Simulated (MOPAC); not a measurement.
# SiHI3 (triiodosilane): PM3

Aim: the adiabatic ionisation energy of SiHI3 (triiodosilane) at PM3, from 2 runs. 

Program for the calculation: MOPAC 23.2.5.

1 further run of the same task is left out (set aside as unsound or not needed).

### Step 1. Starting point

SiHI3: 5 atoms, total charge 0, spin state singlet. As SMILES, `I[SiH](I)I`. All atoms were displaced at random from a relaxed shape. The run starts from this shape.

Bond lengths: I1–Si2 2.466 Å, Si2–I3 2.450 Å, Si2–I4 2.470 Å, Si2–H5 1.432 Å. Angles: I1–Si2–I3 108.3°, I1–Si2–I4 112.4°, I3–Si2–I4 108.3°, I1–Si2–H5 109.1°, I3–Si2–H5 110.8°, I4–Si2–H5 108.0°.

### Step 2. A geometry optimisation at PM3

File input.mop:

```
PM3 GNORM=0.02 GRADIENTS DISP MULLIK CYCLES=300 SINGLET AUX(PRECISION=9) THREADS=1
optimise of HI3Si

I     -1.411413 1    -0.082851 1     1.956302 1
Si     0.052752 1     0.197029 1    -0.008356 1
I      1.921060 1    -1.373947 1     0.197133 1
I     -1.122311 1    -0.267003 1    -2.130480 1
H      0.526477 1     1.547317 1    -0.049776 1
```

Launch:

```console
$ mopac input.mop
```

input.out:

```text
MOPAC v23.2.5
PM3 CALCULATION RESULTS
[...]
 *  GNORM      - EXIT WHEN GRADIENT NORM DROPS BELOW 0.020
[...]
           Empirical Formula: H I3 Si  =     5 atoms
      MOLECULAR POINT GROUP   :   Cs
[...]
 CYCLE:     1 TIME:   0.000 TIME LEFT:  2.00D  GRAD.:    18.377 HEAT: -8.561214
[...]
 CYCLE:    21 TIME:   0.000 TIME LEFT:  2.00D  GRAD.:     0.012 HEAT: -9.022759
[...]
     SCF FIELD WAS ACHIEVED
[...]
                              SUM =         -9.02276 KCAL/MOL = FINAL HEAT OF FORMATION
          TOTAL ENERGY            =       -956.48021 EV
          ELECTRONIC ENERGY       =      -1967.53478 EV
          CORE-CORE REPULSION     =       1011.05457 EV
          COSMO AREA              =        168.75 SQUARE ANGSTROMS
          COSMO VOLUME            =        174.58 CUBIC ANGSTROMS
          GRADIENT NORM           =          0.01204          =       0.00539 PER ATOM
          IONIZATION POTENTIAL    =         10.290607 EV
          HOMO LUMO ENERGIES (EV) =        -10.291 -3.535
          NO. OF FILLED LEVELS    =         13
          MOLECULAR WEIGHT        =        409.8069         POINT GROUP:  C3v
[...]
                             CARTESIAN COORDINATES
   1    I       -1.439265248    -0.075307590     1.920017223
   2   Si        0.072431463     0.179300109    -0.007229042
   3    I        1.964342900    -1.383492151     0.198894366
   4    I       -1.152838081    -0.258306851    -2.097949042
   5    H        0.591990054     1.565786007    -0.033367718
           Empirical Formula: H I3 Si  =     5 atoms
      MOLECULAR POINT GROUP   :   C3v
[...]
              NET ATOMIC CHARGES AND DIPOLE CONTRIBUTIONS
  ATOM NO.   TYPE          CHARGE      No. of ELECS.   s-Pop       p-Pop
    1          I          -0.223301        7.2233     1.93822     5.28508
    2         Si           0.729015        3.2710     1.08065     2.19033
    3          I          -0.223277        7.2233     1.93821     5.28506
    4          I          -0.223254        7.2233     1.93822     5.28504
    5          H          -0.059183        1.0592     1.05918
 DIPOLE           X         Y         Z       TOTAL
 POINT-CHG.     0.759     2.024    -0.039     2.162
 HYBRID        -0.062    -0.165     0.003     0.176
 SUM            0.697     1.859    -0.036     1.986
[...]
 * JOB ENDED NORMALLY *
[...]
```

It took 0.04 s on 1 thread of Intel Xeon 6975P-C (Granite Rapids), shared host.

Steps, from the record of the run:

```tsv
step	energy from the first frame kept (eV)	largest force (eV/Å)
0	0.0000	0.5607
1	-0.0135	0.1706
2	-0.0147	0.1280
3	-0.0167	0.0865
4	-0.0171	0.0851
5	-0.0187	0.0689
6	-0.0190	0.0390
7	-0.0191	0.0386
8	-0.0192	0.0371
9	-0.0195	0.0657
10	-0.0197	0.0522
11	-0.0199	0.0207
12	-0.0200	0.0089
13	-0.0200	0.0077
14	-0.0200	0.0066
15	-0.0200	0.0034
16	-0.0200	0.0020
17	-0.0200	0.0018
18	-0.0200	0.0011
19	-0.0200	0.0007
20	-0.0200	0.0004
```

After the run. Bond lengths: I1–Si2 2.463 Å, Si2–I3 2.463 Å, Si2–I4 2.462 Å, Si2–H5 1.481 Å. Angles: I1–Si2–I3 109.9°, I1–Si2–I4 109.9°, I3–Si2–I4 109.9°, I1–Si2–H5 109.0°, I3–Si2–H5 109.0°, I4–Si2–H5 109.0°.

### Step 3. The doublet cation: a structure relaxation at PM3

File mol.mop:

```
PM3 GNORM=0.05 CYCLES=300 UHF DOUBLET CHARGE=1 DISP THREADS=1 AUX(PRECISION=6)
HI3Si

I     -1.439265 +1    -0.075308 +1     1.920017 +1
Si     0.072431 +1     0.179300 +1    -0.007229 +1
I      1.964343 +1    -1.383492 +1     0.198894 +1
I     -1.152838 +1    -0.258307 +1    -2.097949 +1
H      0.591990 +1     1.565786 +1    -0.033368 +1
```

Launch:

```console
$ mopac mol.mop
```

mol.out:

```text
MOPAC v23.2.5
PM3 CALCULATION RESULTS
[...]
 *  GNORM      - EXIT WHEN GRADIENT NORM DROPS BELOW 0.050
[...]
           Empirical Formula: H I3 Si  =     5 atoms
      MOLECULAR POINT GROUP   :   C3v
[...]
 CYCLE:     1 TIME:   0.004 TIME LEFT:  2.00D  GRAD.:     7.206 HEAT:  219.8902
[...]
 CYCLE:    45 TIME:   0.004 TIME LEFT:  2.00D  GRAD.:     0.021 HEAT:  212.7055
[...]
     SCF FIELD WAS ACHIEVED
[...]
                              SUM =        212.70548 KCAL/MOL = FINAL HEAT OF FORMATION
          TOTAL ENERGY            =       -946.86517 EV
          ELECTRONIC ENERGY       =      -1953.17714 EV
          CORE-CORE REPULSION     =       1006.31198 EV
          COSMO AREA              =        169.13 SQUARE ANGSTROMS
          COSMO VOLUME            =        174.85 CUBIC ANGSTROMS
          GRADIENT NORM           =          0.02100          =       0.00939 PER ATOM
          IONIZATION POTENTIAL    =         13.746872 EV
          ALPHA SOMO LUMO (EV)    =        -13.766 -7.836
          BETA  SOMO LUMO (EV)    =        -13.747 -8.992
          NO. OF ALPHA ELECTRONS  =         13
          NO. OF BETA  ELECTRONS  =         12
          MOLECULAR WEIGHT        =        409.8069         POINT GROUP:  Cs
[...]
                             CARTESIAN COORDINATES
   1    I       -1.442680938    -0.067616748     1.933524957
   2   Si       -0.070985975     0.197162321    -0.017991519
   3    I        2.014378201    -1.387003373     0.202135247
   4    I       -1.154050752    -0.252108053    -2.112125184
   5    H        0.839550177     1.355034666    -0.005426928
           Empirical Formula: H I3 Si  =     5 atoms
      MOLECULAR POINT GROUP   :   Cs
[...]
              NET ATOMIC CHARGES AND DIPOLE CONTRIBUTIONS
  ATOM NO.   TYPE          CHARGE      No. of ELECS.   s-Pop       p-Pop
    1          I           0.010273        6.9897     1.96596     5.02376
    2         Si           0.558220        3.4418     1.13927     2.30251
    3          I           0.519054        6.4809     1.99446     4.48649
    4          I           0.010218        6.9898     1.96597     5.02382
    5          H          -0.097764        1.0978     1.09776
 DIPOLE           X         Y         Z       TOTAL
 POINT-CHG.     5.189    -1.124     0.421     5.326
 HYBRID         0.131     0.321    -0.005     0.347
 SUM            5.320    -0.802     0.416     5.397
[...]
                    (S**2)  =    0.787854
[...]
 * JOB ENDED NORMALLY *
[...]
```

It took 0.08 s on 1 thread of Intel Xeon 6975P-C (Granite Rapids), shared host.

The path in brief:

```tsv
step	energy from the first frame kept (eV)	largest force (eV/Å)
0	0.0000	0.1737
2	-0.0068	0.1158
4	-0.0141	0.1477
6	-0.0192	0.0857
8	-0.0270	0.1416
10	-0.0308	0.1733
12	-0.0489	0.3084
14	-0.1132	0.6916
16	-0.1856	0.8879
18	-0.2274	0.8014
20	-0.2576	0.6472
22	-0.2735	0.3777
24	-0.2838	0.1851
26	-0.2953	0.1494
28	-0.3065	0.1775
30	-0.3066	0.1751
32	-0.3070	0.1601
34	-0.3085	0.0591
36	-0.3090	0.1355
38	-0.3108	0.0309
40	-0.3113	0.0208
42	-0.3116	0.0035
44	-0.3116	0.0005
```

After the run. Bond lengths: I1–Si2 2.400 Å, Si2–I3 2.628 Å, Si2–I4 2.400 Å, Si2–H5 1.473 Å. Angles: I1–Si2–I3 108.6°, I1–Si2–I4 115.5°, I3–Si2–I4 108.6°, I1–Si2–H5 115.7°, I3–Si2–H5 89.0°, I4–Si2–H5 115.7°.

### Step 4. What came out

At PM3:

```
                                                               quantity           value
                                    run 1, PM3: total energy at the end    -35.15000 Eh
                                              run 1, PM3: dipole moment          1.99 D
                                                run 1, PM3: HOMO energy       -10.29 eV
                                                run 1, PM3: LUMO energy        -3.54 eV
                                              run 1, PM3: HOMO–LUMO gap         6.76 eV
                                          run 1, PM3: heat of formation   -9.0 kcal/mol
                                doublet cation: total energy at the end    -34.79665 Eh
                             doublet cation: HOMO energy (over α and β)       -13.75 eV
                             doublet cation: LUMO energy (over α and β)        -8.99 eV
                                      doublet cation: heat of formation  212.7 kcal/mol
                                                   doublet cation: ⟨S²⟩           0.788
adiabatic ionisation energy (to the doublet cation, no zero-point term)        9.615 eV
```

In words: The adiabatic ionisation energy (to the doublet cation, no zero-point term) is 9.62 eV (222 kcal/mol). The optimisation (run 1, PM3) took 20 steps and changed the energy by -0.020 eV. Mulliken charges (run 1, PM3) run from -0.25 on I1 to +0.82 on Si2. The optimisation (doublet cation) took 44 steps and changed the energy by -0.312 eV.
